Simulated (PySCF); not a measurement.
# 6-fluoroindole: a tour of settings

Aim: see how 6-fluoroindole (`Fc1ccc2cc[nH]c2c1`) answers to the choice of functional, basis, grid and SCF options.

Computed with PySCF 2.14.0, with density-fitted response routines of our own, on a single molecule in the gas phase. Atoms count from 0, in the outputs and in this text.

## 1. The starting structure

16 atoms, charge 0, multiplicity 1; geometry from: GFN2-xTB.

Bonds of the start (Å): F0–C1 1.35, C1–C2 1.40, C2–C3 1.38, C3–C4 1.39, C4–C5 1.42, C5–C6 1.36, C6–N7 1.37, N7–C8 1.36, C8–C9 1.39, C9–C1 1.38, C8–C4 1.42, C2–H10 1.08, C3–H11 1.08, C5–H12 1.07, C6–H13 1.07, N7–H14 1.01, C9–H15 1.08.

## 2. Excited states and response: PBE0/def2-SVPD

Job settings and geometry (Å):

```
{"job": {"kind": "uv", "xc": "PBE0", "basis": "def2-SVPD", "nstates": 1, "ntriplets": 5, "tda": false}, "charge": 0, "multiplicity": 1}
F     -3.241215     1.230644     0.305474
C     -2.045862     0.613670     0.148509
C     -2.045555    -0.732864    -0.217911
C     -0.853528    -1.399025    -0.387668
C      0.339979    -0.705268    -0.188476
C      1.716203    -1.059636    -0.273228
C      2.433398     0.053931     0.034143
N      1.586487     1.093531     0.309453
C      0.300479     0.662856     0.182560
C     -0.897961     1.343854     0.357579
H     -2.991946    -1.229393    -0.362750
H     -0.840562    -2.440225    -0.670342
H      2.109430    -2.022217    -0.531085
H      3.496720     0.190968     0.079073
H      1.869531     2.024490     0.563013
H     -0.943197     2.383627     0.640246
```

With the program's defaults for keys left out, this is: TDDFT PBE0/def2-SVPD, vertical, gas phase, core orbitals frozen in the response.

On the command line:

```bash
OMP_NUM_THREADS=1 python probes_run.py task.json out
```

The driver reads the jobs from task.json and runs them one after another.

Log:

```text
coarse grid: 14560 points
cycle   1  E = -462.1028474727  dE =  2.088e+00  |g| = 5.278e-01  |ddm| = 1.287e+01
cycle   2  E = -462.0557650245  dE =  4.708e-02  |g| = 7.043e-01  |ddm| = 3.353e+00
cycle   3  E = -462.1650459878  dE = -1.093e-01  |g| = 1.377e-01  |ddm| = 1.767e+00
cycle   4  E = -462.1695972031  dE = -4.551e-03  |g| = 4.401e-02  |ddm| = 4.948e-01
cycle   5  E = -462.1700377027  dE = -4.405e-04  |g| = 1.555e-02  |ddm| = 1.478e-01
cycle   6  E = -462.1700940843  dE = -5.638e-05  |g| = 3.677e-03  |ddm| = 6.367e-02
cycle   7  E = -462.1700967894  dE = -2.705e-06  |g| = 1.536e-03  |ddm| = 1.212e-02
final grid: 144496 points
cycle   8  E = -462.2321688243  dE = -4.066e-05  |g| = 7.585e-03  |ddm| = 2.453e-01
cycle   9  E = -462.2321609371  dE =  7.887e-06  |g| = 1.006e-02  |ddm| = 5.833e-02
cycle  10  E = -462.2321828944  dE = -2.196e-05  |g| = 1.357e-03  |ddm| = 2.955e-02
cycle  11  E = -462.2321832674  dE = -3.730e-07  |g| = 2.333e-04  |ddm| = 3.183e-03
cycle  12  E = -462.2321832759  dE = -8.484e-09  |g| = 1.502e-04  |ddm| = 1.203e-03
cycle  13  E = -462.2321832817  dE = -5.801e-09  |g| = 2.505e-05  |ddm| = 4.832e-04
cycle  14  E = -462.2321832818  dE = -1.342e-10  |g| = 1.270e-05  |ddm| = 1.131e-04
converged SCF energy = -462.2321832818

Static polarisability (au): isotropic 97.386, principal 54.671 102.037 135.449

Singlet excitations
state   eV       nm        f      main configurations
  1   4.8296    256.7   0.08753   H->L 0.86

Triplet excitations (Tamm-Dancoff, eV): 3.4587 4.1962 4.6742 4.8958 5.1564
```

Wall time 44 s (1 thread of Arm Neoverse V2, shared host); peak memory 0.98 GiB.

The orbitals next to the gap, with their largest atomic shares:

```tsv
orbital	eV	atoms
HOMO−3	-9.65	C2 17 %, C3 17 %, N7 13 %
HOMO−2	-8.25	C5 18 %, C9 17 %, C4 14 %
HOMO−1	-6.70	C2 22 %, N7 15 %, C4 13 %
HOMO	-6.11	C5 18 %, C6 17 %, C1 12 %
LUMO	-0.54	C3 21 %, C9 16 %, C6 12 %
LUMO+1	0.51	C8 19 %, C2 16 %, C1 15 %
LUMO+2	0.63	H14 34 %, C6 18 %, N7 12 %
```

With each of the 1 states as a Gaussian band of 0.4 eV half-width at 1/e, the curve within the window shown has maxima at 257 nm (ε 3,500) L/(mol cm). Beyond the last state computed it falls off for lack of states. The curve at chosen wavelengths:

(nm, ε (L/mol/cm)): (242, 2019), (244, 2339), (246, 2644), (248, 2922), (250, 3159), (252, 3345), (254, 3472), (256, 3536), (258, 3537), (260, 3476), (262, 3361), (264, 3199), (266, 3000), (269, 2652), (271, 2402), (273, 2148), (275, 1897), (277, 1657), (279, 1431), (281, 1222), (283, 1034), (285, 866), (287, 719), (289, 592), (291, 483), (293, 391)

Leading natural transition orbitals of singlet state 1: the hole lies on C5, C6 about 19 % each; C1 13 %; N7 10 %; the particle on C3 23 %; C9 16 %; C2 11 %.

Further results of this job:

```tsv
property	computed
dipole moment (D)	3.05
polarisability (Å³)	14.43
HOMO–LUMO gap (eV)	5.57
−ε(HOMO) (eV)	6.11
```

Orbitals, density, ELF and potential are computed afterwards from the orbital file.

Frontier orbitals at PBE0/def2-SVPD, with the share of their density that lies nearest to each atom:

```tsv
orbital	energy (eV)	lies on
HOMO	-6.11	C5, C6 about 17 % each; C1 14 %; C3, C9 about 10 % each
LUMO	-0.54	C3 21 %; C9 16 %; C1, C6 about 10 % each
```

ELF in a plane through or near 16 of the atoms.

Ten even steps from ' ' (0.00) to '@' (1.00):
```
                                                        
                                                        
                                                        
                            **%%%%++                    
                **%%##..    @@@@@@@@..                  
              ::%%@@@@++    @@@@@@@@    --==::          
              ..##@@@@**....**####++  ::%%%%**..        
        ::--..  --++==**##++%%==--%%==++++==%%--        
      ..%%@@%%==++##--%%**==%%++**##====####%%==        
      ==@@@@@@##--====::++====..::==--++::::==..        
      ::%%@@@@**::##++--++++==..::******--..            
          ....::##--..%%++**%%++##++@@==@@@@%%          
              ..++--::####++%%----%%==@@@@@@@@::        
            ..%%@@@@@@==....****##==..**@@@@@@..        
            --@@@@@@@@::    @@@@@@##    ..--..          
              ##@@@@%%    ..@@@@@@%%                    
                ....        %%@@@@++                    
                                                        
                                                        
                                                        
```
The map spans 12.2 Å across and 10.3 Å up, centred on the molecule. Atoms in the plane (x, y in Å): F0 (3.2, 1.3), C1 (2.0, 0.6), C2 (2.0, -0.8), C3 (0.9, -1.5), C4 (-0.3, -0.7), C5 (-1.7, -1.1), C6 (-2.4, 0.1), N7 (-1.6, 1.1), C8 (-0.3, 0.7), C9 (0.9, 1.4), H10 (3.0, -1.3), H11 (0.8, -2.5), H12 (-2.1, -2.1), H13 (-3.5, 0.2), H14 (-1.9, 2.1), H15 (0.9, 2.5).

On the surface of density 0.002 e/bohr³ the electrostatic potential runs from -0.95 V near F0 to 2.43 V near H14.

## 3. NMR shieldings: wB97X-D/pcSseg-1

Settings changed since step 2:

```diff
@@ -1,2 +1,2 @@
-{"job": {"kind": "uv", "xc": "PBE0", "basis": "def2-SVPD", "nstates": 1, "ntriplets": 5, "tda": false}, "charge": 0, "multiplicity": 1}
+{"job": {"kind": "nmr", "xc": "wB97X-D", "basis": "pcSseg-1", "pop": true}, "charge": 0, "multiplicity": 1}
 F     -3.241215     1.230644     0.305474
```

With the program's defaults for keys left out, this is: GIAO wB97X-D/pcSseg-1 NMR shielding, non-relativistic, gas phase.

Log:

```text
coarse grid: 14560 points
cycle   1  E = -462.7077380981  dE =  2.641e+00  |g| = 5.493e-01  |ddm| = 4.197e+00
cycle   2  E = -462.7236833060  dE = -1.595e-02  |g| = 5.612e-01  |ddm| = 1.011e+00
cycle   3  E = -462.7759915140  dE = -5.231e-02  |g| = 6.760e-02  |ddm| = 4.783e-01
cycle   4  E = -462.7768695754  dE = -8.781e-04  |g| = 2.905e-02  |ddm| = 8.106e-02
cycle   5  E = -462.7770678040  dE = -1.982e-04  |g| = 5.984e-03  |ddm| = 3.667e-02
cycle   6  E = -462.7770772231  dE = -9.419e-06  |g| = 2.160e-03  |ddm| = 8.000e-03
final grid: 144496 points
cycle   7  E = -462.8450555363  dE = -1.949e-04  |g| = 7.779e-03  |ddm| = 8.220e-02
cycle   8  E = -462.8450542818  dE =  1.255e-06  |g| = 8.629e-03  |ddm| = 1.659e-02
cycle   9  E = -462.8450682649  dE = -1.398e-05  |g| = 6.219e-04  |ddm| = 7.003e-03
cycle  10  E = -462.8450683584  dE = -9.354e-08  |g| = 4.516e-04  |ddm| = 1.323e-03
cycle  11  E = -462.8450684113  dE = -5.293e-08  |g| = 7.649e-05  |ddm| = 5.336e-04
cycle  12  E = -462.8450684150  dE = -3.682e-09  |g| = 4.031e-05  |ddm| = 1.794e-04
cycle  13  E = -462.8450684160  dE = -1.038e-09  |g| = 1.738e-05  |ddm| = 8.154e-05
cycle  14  E = -462.8450684163  dE = -2.880e-10  |g| = 4.532e-06  |ddm| = 4.851e-05
converged SCF energy = -462.8450684163

GIAO shielding tensors (ppm)
atom      isotropic    diamagn.    paramagn.     s11        s22        s33       span
  0 F      304.617     478.861    -174.243    235.369    322.917    355.565    120.196
  1 C       15.911     254.225    -238.314    -68.760     34.163     82.330    151.090
  2 C       71.638     256.780    -185.141    -13.855     61.159    167.611    181.466
  3 C       58.305     250.505    -192.200    -39.663     40.061    174.516    214.180
  4 C       56.854     260.573    -203.719    -13.334     14.230    169.665    182.999
  5 C       78.133     248.862    -170.730     -2.857     76.983    160.273    163.130
  6 C       57.668     251.511    -193.843    -28.618     63.519    138.103    166.721
  7 N      120.107     330.075    -209.968     52.931    133.240    174.150    121.219
  8 C       45.922     255.689    -209.767    -30.367     22.955    145.177    175.544
  9 C       84.522     253.895    -169.373     16.813     70.618    166.135    149.321
 10 H       24.564      29.057      -4.494     20.243     26.020     27.429      7.185
 11 H       23.840      31.439      -7.599     19.071     25.098     27.350      8.279
 12 H       25.040      31.607      -6.568     21.247     26.569     27.303      6.056
 13 H       24.654      29.112      -4.458     20.721     25.913     27.326      6.605
 14 H       24.290      32.583      -8.293     16.402     25.334     31.134     14.732
 15 H       24.569      30.071      -5.502     19.339     26.031     28.339      9.000
```

It took 40 s on 1 thread of Arm Neoverse V2, shared host; peak memory 1.1 GiB.

Shifts follow as δ = σ(reference) − σ, with reference shieldings (ppm) from runs at the same level and on the same kind of geometry: 1H TMS 31.83, 13C TMS 187.1, 19F CFCl3 181.1, 15N NH3 266.0. The references are single molecules in the gas phase, so shifts against H2O, NH3, PH3, H3PO4 or CFCl3 are not on the usual liquid scales and can be off by tens of ppm.

```tsv
atoms	environment	σ (ppm)	δ (ppm)
C1	aromatic carbon bearing fluorine	15.9	171.2
C8	ring-fusion aromatic carbon	45.9	141.2
C4	ring-fusion aromatic carbon	56.9	130.2
C6	aromatic CH next to a ring nitrogen	57.7	129.4
C3	aromatic CH	58.3	128.8
C2	aromatic CH	71.6	115.4
C5	aromatic CH	78.1	108.9
C9	aromatic CH	84.5	102.6
H11	hydrogen on an aromatic CH	23.84	7.99
H14	hydrogen on a pyrrole-type ring nitrogen	24.29	7.54
H10	hydrogen on an aromatic CH	24.56	7.27
H15	hydrogen on an aromatic CH	24.57	7.26
H13	hydrogen on an aromatic CH next to a ring nitrogen	24.65	7.18
H12	hydrogen on an aromatic CH	25.04	6.79
F0	aryl fluorine	304.6	-123.5
N7	pyrrole-type ring nitrogen	120.1	145.9
```

Charges from the same density, by scheme (e):

```tsv
atoms	Mulliken	IAO	Hirshfeld	ESP fit
F0	-0.30	-0.28	-0.10	-0.22
C1	0.32	0.29	0.08	0.46
C2	-0.15	-0.21	-0.08	-0.40
C3	0.01	-0.14	-0.04	-0.20
C4	-0.25	-0.04	-0.03	0.12
C5	-0.08	-0.23	-0.10	-0.43
C6	0.15	-0.08	-0.01	-0.10
N7	-0.48	-0.26	-0.08	-0.37
C8	0.24	0.09	0.04	0.32
C9	-0.07	-0.23	-0.09	-0.57
```

Mayer bond orders: F0–C1 0.87, C1–C2 1.39, C2–C3 1.49, C3–C4 1.32, C4–C5 1.26, C5–C6 1.62, C6–N7 1.13, N7–C8 1.07, C8–C9 1.32, C9–C1 1.50, C8–C4 1.24.

Ring of atoms C1, C2, C3, C4, C8, C9: NICS(0) -11.5, NICS(1) -11.9, NICS(1)zz -28.9 ppm (means of both faces).

Ring of atoms C4, C5, C6, N7, C8: NICS(0) -12.7, NICS(1) -11.2, NICS(1)zz -28.9 ppm (means of both faces).

[end of part 1 of 2]
